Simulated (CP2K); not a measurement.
**C2HBF2 (SMILES C#CB(F)F) at B3LYP/6-31G(d) (spherical functions)**

Aim: the energy change on altering one bond length of C2HBF2 at B3LYP/6-31G* (spherical functions), from 2 runs. 

Program for the calculation: CP2K 2026.2.

4 further runs of the same task are left out: 1 that didn't finish, 3 set aside as unsound or not needed.

### Step 1. Starting point

The species is C2HBF2 (6 atoms), meant as a singlet with charge 0. As SMILES, `C#CB(F)F`. The coordinates come from a PBE0-D4/def2-TZVP relaxation.

Bond lengths: C1–C2 1.203 Å, C2–B3 1.521 Å, B3–F4 1.316 Å, B3–F5 1.316 Å, C1–H6 1.066 Å. Angles: C1–C2–B3 180.0°, C2–B3–F4 121.1°, C2–B3–F5 121.1°, F4–B3–F5 117.8°, C2–C1–H6 180.0°.

### Step 2. The energy at B3LYP/6-31G(d) (spherical functions)

Input file gas.inp:

```
&GLOBAL
    PROJECT gas
    RUN_TYPE ENERGY
    PRINT_LEVEL MEDIUM
&END GLOBAL

&FORCE_EVAL
    METHOD QS
    &DFT
        BASIS_SET_FILE_NAME ./6_31gs.basis
        POTENTIAL_FILE_NAME POTENTIAL
        CHARGE 0
        MULTIPLICITY 1
        # Quickstep
        &QS
            METHOD GAPW
            EPS_DEFAULT 1.0E-10
        &END QS
        # real-space grids
        &MGRID
            CUTOFF 280
            REL_CUTOFF 50
            NGRIDS 4
        &END MGRID
        &POISSON
            PERIODIC NONE
            POISSON_SOLVER MULTIPOLE
        &END POISSON
        # SCF settings
        &SCF
            SCF_GUESS ATOMIC
            EPS_SCF 1.0E-07
            MAX_SCF 100
            ADDED_MOS 3
            &DIAGONALIZATION
                ALGORITHM STANDARD
            &END DIAGONALIZATION
            &MIXING
                METHOD DIRECT_P_MIXING
                ALPHA 0.4
            &END MIXING
        &END SCF
        &XC
            &XC_FUNCTIONAL
                &HYB_GGA_XC_B3LYP
                &END HYB_GGA_XC_B3LYP
            &END XC_FUNCTIONAL
            # exact exchange
            &HF
                FRACTION 0.2
                &SCREENING
                    EPS_SCHWARZ 1.0E-10
                    SCREEN_ON_INITIAL_P F
                &END SCREENING
                &INTERACTION_POTENTIAL
                    POTENTIAL_TYPE COULOMB
                &END INTERACTION_POTENTIAL
                &MEMORY
                    MAX_MEMORY 1050
                &END MEMORY
            &END HF
        &END XC
        &PRINT
            &MOMENTS
                PERIODIC F
                REFERENCE COM
                MAX_MOMENT 1
            &END MOMENTS
            &MO ON
                ENERGIES T
                OCCUPATION_NUMBERS T
                NDIGITS 6
                &EACH
                    QS_SCF 0
                &END EACH
                ADD_LAST NUMERIC
            &END MO
            &LOWDIN ON
            &END LOWDIN
            &HIRSHFELD OFF
            &END HIRSHFELD
        &END PRINT
    &END DFT
    &SUBSYS
        &CELL
            ABC [angstrom] 10.3 8.9 10.9
            PERIODIC NONE
        &END CELL
        &COORD
            C     -0.883700     0.450800     1.253400
            C     -0.218600     0.106200     0.311700
            B      0.622000    -0.329200    -0.878400
            F      0.153600    -1.179500    -1.766600
            F      1.841700     0.131700    -1.054100
            H     -1.473000     0.756000     2.087900
        &END COORD
        &TOPOLOGY
            &CENTER_COORDINATES
            &END CENTER_COORDINATES
        &END TOPOLOGY
        &KIND C
            BASIS_SET 6-31Gs
            POTENTIAL ALL
            LEBEDEV_GRID 194
            RADIAL_GRID 100
        &END KIND
        &KIND B
            BASIS_SET 6-31Gs
            POTENTIAL ALL
            LEBEDEV_GRID 194
            RADIAL_GRID 100
        &END KIND
        &KIND F
            BASIS_SET 6-31Gs
            POTENTIAL ALL
            LEBEDEV_GRID 194
            RADIAL_GRID 100
        &END KIND
        &KIND H
            BASIS_SET 6-31Gs
            POTENTIAL ALL
            LEBEDEV_GRID 194
            RADIAL_GRID 100
        &END KIND
    &END SUBSYS
&END FORCE_EVAL
```

On the command line:

```console
$ OMP_NUM_THREADS=1 cp2k.psmp -i gas.inp > gas.out 2>&1
```

The log of the run:

```text
CP2K| version string:                                       CP2K version 2026.2
[...]
 GLOBAL| Method name                                                        CP2K
[...]
 GLOBAL| Run type                                                         ENERGY
[...]
 DFT| Spin restricted Kohn-Sham (RKS) calculation                            RKS
 DFT| Multiplicity                                                             1
[...]
 DFT| Charge                                                                   0
[...]
 FUNCTIONAL| HYB_GGA_XC_B3LYP:
[...]
 QS| Method:                                                                GAPW
[...]
 QS| Density cutoff [a.u.]:                                                140.0
[...]
 QS| Relative density cutoff [a.u.]:                                        25.0
[...]
                             - Atoms:                                          6
[...]
                             - Spherical basis functions:                     72
[...]
 Number of electrons:                                                         36
[...]
     1 P_Mix/Diag. 0.40E+00    2.7     0.77630422      -302.0768856964 -3.02E+02
[...]
    17 DIIS/Diag.  0.59E-07    1.0     0.00000001      -301.4026296168  0.00E+00
  *** SCF run converged in    17 steps ***
[...]
  Overlap energy of the core charge distribution:               0.00007932339894
  Self energy of the core charge distribution:               -285.01508437537512
  Core Hamiltonian energy:                                    -29.89096356671495
  Hartree energy:                                              71.27735921147142
  Exchange-correlation energy:                                -10.11065329610215
  Hartree-Fock Exchange energy:                                -6.95963684121143
[...]
                     Mulliken Population Analysis
 #  Atom  Element  Kind  Atomic population                           Net charge
       1     C        1          6.185904                             -0.185904
       2     C        1          6.028775                             -0.028775
       3     B        2          4.539576                              0.460424
       4     F        3          9.226018                             -0.226018
       5     F        3          9.225785                             -0.225785
       6     H        4          0.793942                              0.206058
 # Total charge                             36.000000                  0.000000
[...]
  Dipole moment [Debye]
    X= -0.9869624E+00 Y=  0.5115753E+00 Z=  0.1396343E+01  Total=      1.7848187
 ENERGY| Total FORCE_EVAL ( QS ) energy [hartree]           -301.402629616814636
[...]
```

It took 19 s on 1 thread of Arm Neoverse V2, shared host; peak memory 0.59 GiB.

### Step 3. The distorted shape, same level

Input file gas.inp:

```
&GLOBAL
   PROJECT_NAME gas
   RUN_TYPE ENERGY
   PRINT_LEVEL MEDIUM
&END GLOBAL

&FORCE_EVAL
   METHOD QUICKSTEP
   &DFT
      BASIS_SET_FILE_NAME ./6_31gs.basis
      POTENTIAL_FILE_NAME POTENTIAL
      &QS
         METHOD GAPW
         EPS_DEFAULT 1.0E-10
      &END QS
      ! real-space grids
      &MGRID
         CUTOFF 280
         REL_CUTOFF 50
         NGRIDS 4
      &END MGRID
      ! no periodic images
      &POISSON
         PERIODIC NONE
         POISSON_SOLVER MULTIPOLE
      &END POISSON
      &SCF
         SCF_GUESS ATOMIC
         EPS_SCF 1.0E-06
         MAX_SCF 50
         &OT
            MINIMIZER DIIS
            PRECONDITIONER FULL_ALL
         &END OT
         &OUTER_SCF
            EPS_SCF 1.0E-06
            MAX_SCF 8
         &END OUTER_SCF
      &END SCF
      ! exchange and correlation
      &XC
         &XC_FUNCTIONAL
            &HYB_GGA_XC_B3LYP
            &END HYB_GGA_XC_B3LYP
         &END XC_FUNCTIONAL
         &HF
            FRACTION 0.2
            &SCREENING
               EPS_SCHWARZ 1.0E-10
            &END SCREENING
            &MEMORY
               MAX_MEMORY 1050
            &END MEMORY
         &END HF
      &END XC
      &PRINT
         &MOMENTS
            PERIODIC F
            REFERENCE COM
            MAX_MOMENT 1
         &END MOMENTS
         &MO_CUBES
            NLUMO 3
            NHOMO -1
            WRITE_CUBE F
         &END MO_CUBES
         &LOWDIN ON
         &END LOWDIN
         &HIRSHFELD OFF
         &END HIRSHFELD
         &MO_MOLDEN ON
            NDIGITS 8
            NLUMO 3
         &END MO_MOLDEN
      &END PRINT
   &END DFT
   &SUBSYS
      &CELL
         ABC 10.7 9.2 11.4
         PERIODIC NONE
      &END CELL
      &COORD
         C     -1.303975     0.668487     1.848414
         C     -0.638875     0.323887     0.906714
         B      0.622000    -0.329200    -0.878400
         F      0.153600    -1.179500    -1.766600
         F      1.841700     0.131700    -1.054100
         H     -1.893275     0.973687     2.682914
      &END COORD
      &TOPOLOGY
         &CENTER_COORDINATES
         &END CENTER_COORDINATES
      &END TOPOLOGY
      &KIND C
         BASIS_SET 6-31Gs
         POTENTIAL ALL
         LEBEDEV_GRID 194
         RADIAL_GRID 100
      &END KIND
      &KIND B
         BASIS_SET 6-31Gs
         POTENTIAL ALL
         LEBEDEV_GRID 194
         RADIAL_GRID 100
      &END KIND
      &KIND F
         BASIS_SET 6-31Gs
         POTENTIAL ALL
         LEBEDEV_GRID 194
         RADIAL_GRID 100
      &END KIND
      &KIND H
         BASIS_SET 6-31Gs
         POTENTIAL ALL
         LEBEDEV_GRID 194
         RADIAL_GRID 100
      &END KIND
   &END SUBSYS
&END FORCE_EVAL
```

On the command line:

```console
$ OMP_NUM_THREADS=1 cp2k.psmp -i gas.inp -o gas.out
```

The log of the run:

```text
CP2K| version string:                                       CP2K version 2026.2
[...]
 GLOBAL| Method name                                                        CP2K
[...]
 GLOBAL| Run type                                                         ENERGY
[...]
 DFT| Spin restricted Kohn-Sham (RKS) calculation                            RKS
 DFT| Multiplicity                                                             1
[...]
 DFT| Charge                                                                   0
[...]
 FUNCTIONAL| HYB_GGA_XC_B3LYP:
[...]
 QS| Method:                                                                GAPW
[...]
 QS| Density cutoff [a.u.]:                                                140.0
[...]
 QS| Relative density cutoff [a.u.]:                                        25.0
[...]
                             - Atoms:                                          6
[...]
                             - Spherical basis functions:                     72
[...]
 Number of electrons:                                                         36
[...]
     1 OT DIIS     0.15E+00    2.7     0.31733874      -287.9996864724 -2.88E+02
[...]
    32 OT DIIS     0.15E+00    1.0     0.00000085      -301.2877733402 -8.02E-10
  *** SCF run converged in    32 steps ***
[...]
  Overlap energy of the core charge distribution:               0.00007676602708
  Self energy of the core charge distribution:               -285.01508437537512
  Core Hamiltonian energy:                                    -30.36023360516769
  Hartree energy:                                              71.82058390331703
  Exchange-correlation energy:                                 -9.98731421295460
  Hartree-Fock Exchange energy:                                -6.91848709230466
[...]
                     Mulliken Population Analysis
 #  Atom  Element  Kind  Atomic population                           Net charge
       1     C        1          6.274624                             -0.274624
       2     C        1          6.190085                             -0.190085
       3     B        2          4.333260                              0.666740
       4     F        3          9.188593                             -0.188593
       5     F        3          9.188326                             -0.188326
       6     H        4          0.825112                              0.174888
 # Total charge                             36.000000                  0.000000
[...]
  Dipole moment [Debye]
    X=  0.4890957E+00 Y= -0.2558649E+00 Z= -0.6887870E+00  Total=      0.8826715
[...]
 HOMO - LUMO gap [eV] :    5.741812
 ENERGY| Total FORCE_EVAL ( QS ) energy [hartree]           -301.287773340181616
[...]
```

It took 36 s on 1 thread of Arm Neoverse V2, shared host; peak memory 0.62 GiB.

### Step 4. Outcome

Level: B3LYP/6-31G* (spherical functions).

| quantity | value |
| --- | --- |
| first shape: total energy | -301.40263 Eh |
| first shape: dipole moment | 1.78 D |
| first shape: HOMO energy | -8.18 eV |
| first shape: LUMO energy | -1.18 eV |
| first shape: HOMO–LUMO gap | 7.00 eV |
| distorted shape: total energy | -301.28777 Eh |
| distorted shape: dipole moment | 0.88 D |
| distorted shape: HOMO energy | -7.30 eV |
| distorted shape: LUMO energy | -1.56 eV |
| distorted shape: HOMO–LUMO gap | 5.74 eV |
| energy change with the C2–B3 bond stretched from 1.521 to 2.281 Å | 3.125 eV |

What this shows: With the C2–B3 bond stretched from 1.521 to 2.281 Å the energy rises by 3.13 eV (302 kJ/mol). The first shape isn't relaxed at this level, so the change isn't measured from a minimum.
